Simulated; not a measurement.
# AlAgS2: the cost of one run

Program: an electronic-structure code. Level of theory: DFT PBEsol, scalar-relativistic, plane waves, PAW. These are calculated values, not measurements.

## (1) The system as given

The structure is trigonal, space group P3m1 (No. 156). Conventional cell: a = 3.500 Å, b = 3.500 Å, c = 31.224 Å, α = 90.00°, β = 90.00°, γ = 120.00°. Ag (site symmetry 3m) is surrounded by 3 S at 2.73 Å. Around S (site symmetry 3m) lie 3 Al at 2.39 Å and 3 Ag at 2.73 Å. Around Al (site symmetry 3m) lie 6 S at 2.39 Å. S (site symmetry 3m) has 3 Al at 2.39 Å and 1 Ag at 2.46 Å as nearest neighbours. Around Ag (site symmetry 3m) lie 4 S at 2.46 to 2.73 Å. Around S (site symmetry 3m) lie 3 Al at 2.39 Å.

Structure file:

```
Ag S Al
1.0
     3.50000    0.00000    0.00000
    -1.75000    3.03109    0.00000
     0.00000    0.00000   31.22444
Ag S Al
2 4 2
Cartesian
  0.0000 2.0207 10.0000
  0.0000 2.0207 16.8400
  1.7500 1.0104 11.8400
  0.0000 2.0207 14.3844
  1.7500 1.0104 18.6800
  0.0000 2.0207 21.2244
  0.0000 0.0000 13.1122
  0.0000 0.0000 19.9522
```

Slab cut from the bulk at the bulk's listed lattice constants, lower half held.

## (2) Relaxing the atoms

The input, input.yaml:

```yaml
crystal:
  lattice:
    - [3.50000047, 0.0, 0.0]
    - [-1.75000024, 3.03108932, 0.0]
    - [0.0, 0.0, 31.2244399178]
  atoms:
    - { symbol: Ag, position: [0.33333333, 0.66666667, 0.3202619495] }
    - { symbol: S, position: [0.66666667, 0.33333333, 0.3791888649] }
    - { symbol: Al, position: [0.0, 0.0, 0.4199338748] }
    - { symbol: S, position: [0.33333333, 0.66666667, 0.4606788753] }
    - { symbol: Ag, position: [0.33333333, 0.66666667, 0.5393211247] }
    - { symbol: S, position: [0.66666667, 0.33333333, 0.5982480401] }
    - { symbol: Al, position: [0.0, 0.0, 0.63899305] }
    - { symbol: S, position: [0.33333333, 0.66666667, 0.6797380505] }
basis:
  ecutwfc: 420
  fft_grid_basis: typed
kpoints:
  mp_grid: { grid: [9, 9, 1] }
hamiltonian:
  xc: pbesol
scf:
  occupations: { method: gaussian, width: 0.05 }
output:
  forces: true
  eigenvalues: true
efield:
  axis: 3
  dipole_correction: true
  ramp_width: 0.04
relax:
  adjacent_minimum: "off"
  f_tol: 0.04
  max_steps: 40
  constraints: [{ sites: [0, 1, 2, 3] }]
```

Started as:

```bash
> dft run input.yaml --threads 1 --pin off --max-ram 2211MiB --backend cpu --events-out ev --progress --plain --runs-dir out
```

What time and memory should one allow on 1 thread of Arm Neoverse V1, shared host?

About 1.8 min, with a peak of 0.51 GiB.
